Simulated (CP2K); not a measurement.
# KBr (SMILES [K][Br]) at PBE/TZV2P-MOLOPT-PBE-GTH (core potential)

Aim: the energy change on altering one bond length of KBr at PBE/TZV2P-MOLOPT-PBE-GTH (core potential), from 2 runs. 

The calculation is run with CP2K 2026.2.

1 further run of the same task is left out (set aside as unsound or not needed).

### 1 Starting point

KBr has 2 atoms, charge 0, and is taken as a singlet. SMILES: `[K][Br]`. The coordinates come from a PBE0-D4/def2-TZVP relaxation.

Bond lengths: K1–Br2 2.848 Å.

### 2 A single-point energy at PBE/TZV2P-MOLOPT-PBE-GTH (core potential)

Input file run.inp:

```
&FORCE_EVAL
 METHOD QUICKSTEP
 &DFT
  BASIS_SET_FILE_NAME BASIS_MOLOPT_UZH
  POTENTIAL_FILE_NAME POTENTIAL_UZH
  &QS
   METHOD GPW
   EPS_DEFAULT 1.0E-10
  &END QS
  &MGRID
   CUTOFF 400
   REL_CUTOFF 50
   NGRIDS 4
  &END MGRID
  &POISSON
   PERIODIC NONE
   POISSON_SOLVER MULTIPOLE
  &END POISSON
  &SCF
   SCF_GUESS ATOMIC
   EPS_SCF 1.0E-06
   MAX_SCF 50
   &OT
    MINIMIZER DIIS
    PRECONDITIONER FULL_SINGLE_INVERSE
   &END OT
   &OUTER_SCF
    EPS_SCF 1.0E-06
    MAX_SCF 8
   &END OUTER_SCF
  &END SCF
  &XC
   &XC_FUNCTIONAL PBE
   &END XC_FUNCTIONAL
  &END XC
  &PRINT
   &MOMENTS
    PERIODIC F
    REFERENCE COM
    MAX_MOMENT 1
   &END MOMENTS
   &MO_CUBES
    NLUMO 5
    NHOMO -1
    WRITE_CUBE F
   &END MO_CUBES
   &HIRSHFELD OFF
   &END HIRSHFELD
  &END PRINT
 &END DFT
 &SUBSYS
  &CELL
   ABC 11.8 10.3 10.6
   PERIODIC NONE
  &END CELL
  &COORD
   K      7.112250     4.720400     5.911350
   Br     4.687750     5.579600     4.688650
  &END COORD
  &KIND K
   BASIS_SET TZV2P-MOLOPT-PBE-GTH-q9
   POTENTIAL GTH-PBE-q9
  &END KIND
  &KIND Br
   BASIS_SET TZV2P-MOLOPT-PBE-GTH-q7
   POTENTIAL GTH-PBE-q7
  &END KIND
 &END SUBSYS
&END FORCE_EVAL
&GLOBAL
 PROJECT run
 RUN_TYPE ENERGY
 PRINT_LEVEL MEDIUM
&END GLOBAL
```

Run with:

```
$ OMP_NUM_THREADS=1 cp2k.psmp -i run.inp > run.out 2>&1
```

The log of the run:

```text
CP2K| version string:                                       CP2K version 2026.2
[...]
 GLOBAL| Method name                                                        CP2K
[...]
 GLOBAL| Run type                                                         ENERGY
[...]
 DFT| Spin restricted Kohn-Sham (RKS) calculation                            RKS
 DFT| Multiplicity                                                             1
[...]
 DFT| Charge                                                                   0
[...]
 FUNCTIONAL| PBE:
 QS| Method:                                                                 GPW
[...]
 QS| Density cutoff [a.u.]:                                                200.0
[...]
 QS| Relative density cutoff [a.u.]:                                        25.0
[...]
                             - Atoms:                                          2
[...]
                             - Spherical basis functions:                     52
[...]
 Number of electrons:                                                         16
[...]
     1 OT DIIS     0.80E-01    1.6     0.29549241       -40.0673357896 -4.01E+01
[...]
    49 OT DIIS     0.80E-01    1.5     0.00000084       -41.7462349867 -1.41E-10
  *** SCF run converged in    49 steps ***
[...]
  Overlap energy of the core charge distribution:               0.00000000000000
  Self energy of the core charge distribution:                -88.02424867667236
  Core Hamiltonian energy:                                     20.26500823569170
  Hartree energy:                                              32.99809273315859
  Exchange-correlation energy:                                 -6.98508727892667
  Total energy:                                               -41.74623498674873
[...]
                     Mulliken Population Analysis
 #  Atom  Element  Kind  Atomic population                           Net charge
       1     K        1          8.297283                              0.702717
       2     Br       2          7.702717                             -0.702717
 # Total charge                             16.000000                  0.000000
[...]
  Dipole moment [Debye]
    X=  0.8551575E+01 Y= -0.3055061E+01 Z=  0.4339081E+01  Total=     10.0643161
[...]
 HOMO - LUMO gap [eV] :    2.844448
 ENERGY| Total FORCE_EVAL ( QS ) energy [hartree]            -41.746234986748732
[...]
```

It took 82 s on 1 thread of Arm Neoverse V1, shared host; peak memory 0.92 GiB.

### 3 The distorted shape, same level

Input file run.inp:

```
&global
  project_name run
  run_type ENERGY
  print_level MEDIUM
&end

&force_eval
  method QUICKSTEP
  &dft
    basis_set_file_name BASIS_MOLOPT_UZH
    potential_file_name POTENTIAL_UZH
    ! Quickstep
    &qs
      method GPW
      eps_default 1.0E-10
    &end
    ! plane-wave cutoff in Ry
    &mgrid
      cutoff 400
      rel_cutoff 50
      ngrids 4
    &end
    &poisson
      periodic NONE
      poisson_solver MULTIPOLE
    &end
    ! self-consistent field
    &scf
      scf_guess ATOMIC
      eps_scf 1.0E-06
      max_scf 30
      &ot
        minimizer CG
        preconditioner FULL_SINGLE_INVERSE
      &end
      &outer_scf
        eps_scf 1.0E-06
        max_scf 5
      &end
    &end
    &xc
      &xc_functional PBE
      &end
    &end
    ! extra output
    &print
      &moments
        periodic F
        reference COM
        max_moment 1
      &end
      &mo_cubes
        nlumo 5
        nhomo -1
        write_cube F
      &end
      &hirshfeld OFF
      &end
    &end
  &end
  ! structure
  &subsys
    &cell
      abc 12.2 10.4 10.8
      periodic NONE
    &end
    &coord
      SCALED T
      K    0.61427074   0.45249562   0.56509819
      Br   0.38572926   0.54750438   0.43490181
    &end
    &kind K
      basis_set TZV2P-MOLOPT-PBE-GTH-q9
      potential GTH-PBE-q9
    &end
    &kind Br
      basis_set TZV2P-MOLOPT-PBE-GTH-q7
      potential GTH-PBE-q7
    &end
  &end
&end
```

Run with:

```
$ OMP_NUM_THREADS=1 cp2k.psmp -i run.inp > run.out 2>&1
```

The log of the run:

```text
CP2K| version string:                                       CP2K version 2026.2
[...]
 GLOBAL| Method name                                                        CP2K
[...]
 GLOBAL| Run type                                                         ENERGY
[...]
 DFT| Spin restricted Kohn-Sham (RKS) calculation                            RKS
 DFT| Multiplicity                                                             1
[...]
 DFT| Charge                                                                   0
[...]
 FUNCTIONAL| PBE:
 QS| Method:                                                                 GPW
[...]
 QS| Density cutoff [a.u.]:                                                200.0
[...]
 QS| Relative density cutoff [a.u.]:                                        25.0
[...]
                             - Atoms:                                          2
[...]
                             - Spherical basis functions:                     52
[...]
 Number of electrons:                                                         16
[...]
     1 OT CG       0.80E-01    1.9     0.30221129       -39.8552834514 -3.99E+01
[...]
     8 OT CG       0.70E-01    2.0     0.00000067       -41.7358415778 -1.66E-11
  *** SCF run converged in     8 steps ***
[...]
  Overlap energy of the core charge distribution:               0.00000000000000
  Self energy of the core charge distribution:                -88.02424867667236
  Core Hamiltonian energy:                                     20.18480690337184
  Hartree energy:                                              33.06112982490652
  Exchange-correlation energy:                                 -6.95752962939165
  Total energy:                                               -41.73584157778564
[...]
                     Mulliken Population Analysis
 #  Atom  Element  Kind  Atomic population                           Net charge
       1     K        1          8.275705                              0.724295
       2     Br       2          7.724295                             -0.724295
 # Total charge                             16.000000                 -0.000000
[...]
  Dipole moment [Debye]
    X=  0.1019485E+02 Y= -0.3645464E+01 Z=  0.5174394E+01  Total=     11.9999507
[...]
 HOMO - LUMO gap [eV] :    2.077788
 ENERGY| Total FORCE_EVAL ( QS ) energy [hartree]            -41.735841577785642
[...]
```

Run time: 2 min. Hardware: 1 thread of Arm Neoverse V1, shared host; peak memory 1 GiB.

### 4 Outcome

At PBE/TZV2P-MOLOPT-PBE-GTH (core potential):

| quantity | value |
| --- | --- |
| first shape: total energy | -41.74623 Eh |
| first shape: dipole moment | 10.06 D |
| first shape: HOMO energy | -4.59 eV |
| first shape: LUMO energy | -1.75 eV |
| first shape: HOMO–LUMO gap | 2.84 eV |
| distorted shape: total energy | -41.73584 Eh |
| distorted shape: dipole moment | 12.00 D |
| distorted shape: HOMO energy | -4.16 eV |
| distorted shape: LUMO energy | -2.08 eV |
| distorted shape: HOMO–LUMO gap | 2.08 eV |
| energy change with the K1–Br2 bond stretched from 2.848 to 3.275 Å | 0.283 eV |

With the K1–Br2 bond stretched from 2.848 to 3.275 Å the energy rises by 0.28 eV (6.5 kcal/mol). The first shape isn't relaxed at this level, so the change isn't measured from a minimum.
